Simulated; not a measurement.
# SnICl3: geometry optimisation

Aim: relax SnICl3 at this level.

Program: an electronic-structure code. Level of theory: RKS wB97X-V/def2-SVP. These are calculated values, not measurements.

1 further run of the same task is left out (set aside as unsound or not needed).

### Step 1. Where the work starts

SMILES `[Cl][Sn]([Cl])([Cl])[I]`, 5 atoms, charge 0, spin multiplicity 1.

Atoms are counted from 1 here; the program's logs count them from 0.

Bond lengths: Cl1–Sn2 2.349 Å, Sn2–Cl3 2.350 Å, Sn2–Cl4 2.349 Å, Sn2–I5 2.683 Å. Angles: Cl1–Sn2–Cl3 108.1°, Cl1–Sn2–Cl4 108.1°, Cl1–Sn2–I5 110.8°, Cl3–Sn2–Cl4 108.1°, Cl3–Sn2–I5 110.8°, Cl4–Sn2–I5 110.8°.

Geometry (Å):

```xyz
5

Cl   -1.0712   -0.4067    2.0547
Sn    0.0123   -0.0485    0.0015
Cl    2.2554   -0.7070    0.2360
Cl   -0.9917   -1.4388   -1.6044
I    -0.1548    2.5274   -0.7293
```

### Step 2. Relaxation

Input file input.yaml:

```yaml
crystal:
  periodic: [false, false, false]
  atoms:
    - { symbol: Cl, position_ang: [-1.071243, -0.406729, 2.054746] }
    - { symbol: Sn, position_ang: [0.012283, -0.048468, 0.001519] }
    - { symbol: Cl, position_ang: [2.255412, -0.707015, 0.236014] }
    - { symbol: Cl, position_ang: [-0.991726, -1.438787, -1.60437] }
    - { symbol: I, position_ang: [-0.154826, 2.527399, -0.72931] }
basis:
  gaussian: { orbitals: def2-SVP }
hamiltonian:
  xc: { name: wB97X-V }
output:
  forces: true
relax:
  f_tol: 0.003
  max_steps: 120
```

Command:

```bash
dft run input.yaml --threads 1 --pin off --max-ram 2560MiB --backend cpu --events-out ev --progress --plain --runs-dir out
```

What it wrote:

```text
Warning: RAYON_NUM_THREADS=1 ignored (pool sized by the plan → 1); use --threads N
The last accepted step is kept in <dir> (removed where the run ends without a failure and the disk answers)
Engine: dft, aarch64-unknown-linux-gnu
Functional definition: wB97X-V
  parameter omega = 0.3/bohr
  parameter cx = 0.167
  parameter cx1 = 0.603
  parameter cx2 = 1.194
  parameter css0 = 0.556
  parameter css1 = -0.257
  parameter cos0 = 1.219
  parameter cos1 = -1.850
  parameter b = 6.0
  parameter c = 0.01
  exchange = spin_sum(e_x_unif_sr(omega)*poly(b97_u_x, 1 - cx, cx1, cx2)) + cx*exact_x_sr(omega) + exact_x_lr(omega)
  correlation = spin_sum(e_c_pw_same_spin*poly(b97_u_same, css0, css1))
      + integral(e_c_pw_opposite_spin*poly(b97_u_opposite, cos0, cos1)) + vv10(b, c)
1248 factors; integrals over basis functions are off by at most 2.4e-4 eV
322 factors; integrals over basis functions are off by at most 6.0e-7 eV
mean field evaluation 1: about -51484.5180 eV, gradient 2.6e1 eV
mean field evaluation 2: about -51485.1800 eV, gradient 2.4e1 eV
mean field evaluation 4: about -51486.6953 eV, gradient 3.3e-1 eV
mean field evaluation 8: about -51486.7321 eV, gradient 6.7e-3 eV
mean field -51486.73209884 eV, -1892.1025056719 hartree, gradient 2.8e-5 eV, S^2 0.000000; 0 other end points of the search recorded, 0 dependent functions left out
the calculation of the forces begins
reference -51486.73209721 eV, -1892.1025056119 hartree; 49, 49 occupied and 57, 57 virtual orbitals, 1248 factors
relax step   1: F+E_penalty+E_count = -51486.73209884 eV  Δ(F+E_penalty+E_count) = +0.000e0 eV  max|allowed force component| = 5.885e-1 eV/Å  Δτ_max = 0.0000 Å  (27 SCF iters, accepted)
these checks for a lower state are left out or cut short: starts, cluster_reference, orbital_swaps, neighbouring_geometries, increment
1248 factors; integrals over basis functions are off by at most 2.3e-4 eV
322 factors; integrals over basis functions are off by at most 5.7e-7 eV
mean field evaluation 16: about -51486.6931 eV, gradient 6.9e0 eV
mean field -51486.76560029 eV, -1892.1037368275 hartree, gradient 2.0e-5 eV, S^2 0.000000; 0 other end points of the search recorded, 0 dependent functions left out
the calculation of the forces begins
reference -51486.76559867 eV, -1892.1037367680 hartree; 49, 49 occupied and 57, 57 virtual orbitals, 1248 factors
relax step   2: F+E_penalty+E_count = -51486.76560029 eV  Δ(F+E_penalty+E_count) = -3.350e-2 eV  max|allowed force component| = 4.675e-1 eV/Å  Δτ_max = 0.0806 Å  (33 SCF iters, accepted)
these checks for a lower state are left out or cut short: starts, cluster_reference, orbital_swaps, neighbouring_geometries, increment
1248 factors; integrals over basis functions are off by at most 2.3e-4 eV
322 factors; integrals over basis functions are off by at most 5.8e-7 eV
mean field -51486.78244481 eV, -1892.1043558522 hartree, gradient 1.6e-5 eV, S^2 0.000000; 0 other end points of the search recorded, 0 dependent functions left out
the calculation of the forces begins
reference -51486.78244318 eV, -1892.1043557925 hartree; 49, 49 occupied and 57, 57 virtual orbitals, 1248 factors
relax step   3: F+E_penalty+E_count = -51486.78244481 eV  Δ(F+E_penalty+E_count) = -1.684e-2 eV  max|allowed force component| = 4.655e-2 eV/Å  Δτ_max = 0.0262 Å  (33 SCF iters, accepted)
these checks for a lower state are left out or cut short: starts, cluster_reference, orbital_swaps, neighbouring_geometries, increment
1248 factors; integrals over basis functions are off by at most 2.3e-4 eV
322 factors; integrals over basis functions are off by at most 5.8e-7 eV
mean field evaluation 32: about -51486.7827 eV, gradient 4.0e-4 eV
mean field -51486.78274635 eV, -1892.1043669337 hartree, gradient 2.3e-5 eV, S^2 0.000000; 0 other end points of the search recorded, 0 dependent functions left out
the calculation of the forces begins
reference -51486.78274473 eV, -1892.1043668739 hartree; 49, 49 occupied and 57, 57 virtual orbitals, 1248 factors
relax step   4: F+E_penalty+E_count = -51486.78274635 eV  Δ(F+E_penalty+E_count) = -3.015e-4 eV  max|allowed force component| = 4.134e-3 eV/Å  Δτ_max = 0.0073 Å  (27 SCF iters, accepted)
these checks for a lower state are left out or cut short: starts, cluster_reference, orbital_swaps, neighbouring_geometries, increment
1248 factors; integrals over basis functions are off by at most 2.3e-4 eV
322 factors; integrals over basis functions are off by at most 5.8e-7 eV
mean field -51486.78275029 eV, -1892.1043670785 hartree, gradient 3.1e-5 eV, S^2 0.000000; 0 other end points of the search recorded, 0 dependent functions left out
the calculation of the forces begins
reference -51486.78274867 eV, -1892.1043670187 hartree; 49, 49 occupied and 57, 57 virtual orbitals, 1248 factors
relax step   5: F+E_penalty+E_count = -51486.78275029 eV  Δ(F+E_penalty+E_count) = -3.940e-6 eV  max|allowed force component| = 3.372e-4 eV/Å  Δτ_max = 0.0008 Å  (23 SCF iters, accepted)
1248 factors; integrals over basis functions are off by at most 2.3e-4 eV
322 factors; integrals over basis functions are off by at most 5.8e-7 eV
mean field -51486.78275029 eV, -1892.1043670785 hartree, gradient 3.1e-5 eV, S^2 0.000000; 1 other end points of the search recorded, 0 dependent functions left out
the calculation of the forces begins
reference -51486.78274867 eV, -1892.1043670187 hartree; 49, 49 occupied and 57, 57 virtual orbitals, 1248 factors
Total energy: -51486.78274867 eV, -1892.1043670187 hartree
Atom 0 at    -1.054009    -0.399480     2.021797 Å, force     0.000172    -0.000032    -0.000288 eV/Å
Atom 1 at     0.011924    -0.045886     0.000688 Å, force     0.000015    -0.000226     0.000059 eV/Å
Atom 2 at     2.219167    -0.694681     0.231693 Å, force    -0.000337     0.000012    -0.000009 eV/Å
Atom 3 at    -0.975616    -1.415089    -1.579270 Å, force     0.000159     0.000124     0.000272 eV/Å
Atom 4 at    -0.151567     2.481536    -0.716310 Å, force    -0.000009     0.000123    -0.000033 eV/Å
Dipole moment:    -0.018103     0.278132    -0.078706 e Å
```

Run time: 2.4 min. Hardware: 1 thread of Arm Neoverse V1, shared host; peak memory 0.43 GiB.

The steps of the relaxation:

| step | energy from step 1 (eV) | largest force component (eV/Å) |
| --- | --- | --- |
| 1 | 0.0000 | 0.5885 |
| 2 | -0.0335 | 0.4675 |
| 3 | -0.0503 | 0.0466 |
| 4 | -0.0506 | 0.0041 |
| 5 | -0.0507 | 0.0003 |

Distances of close pairs at the start and the end, largest changes first:

| bond | before (Å) | after (Å) | change (Å) |
| --- | --- | --- | --- |
| Sn2–I5 | 2.683 | 2.632 | -0.051 |
| Sn2–Cl3 | 2.350 | 2.312 | -0.037 |
| Sn2–Cl4 | 2.349 | 2.312 | -0.037 |
| Cl1–Sn2 | 2.349 | 2.312 | -0.037 |

### Step 3. Outcome

```
             quantity      value
        energy gained  0.0507 eV
root mean square move    0.037 Å
        dipole moment     1.39 D
```

In words: Bond lengths: Cl1–Sn2 2.312 Å, Sn2–Cl3 2.312 Å, Sn2–Cl4 2.312 Å, Sn2–I5 2.632 Å. Angles: Cl1–Sn2–Cl3 108.0°, Cl1–Sn2–Cl4 108.0°, Cl1–Sn2–I5 110.9°, Cl3–Sn2–Cl4 108.0°, Cl3–Sn2–I5 110.9°, Cl4–Sn2–I5 110.9°. No frequencies were computed here.
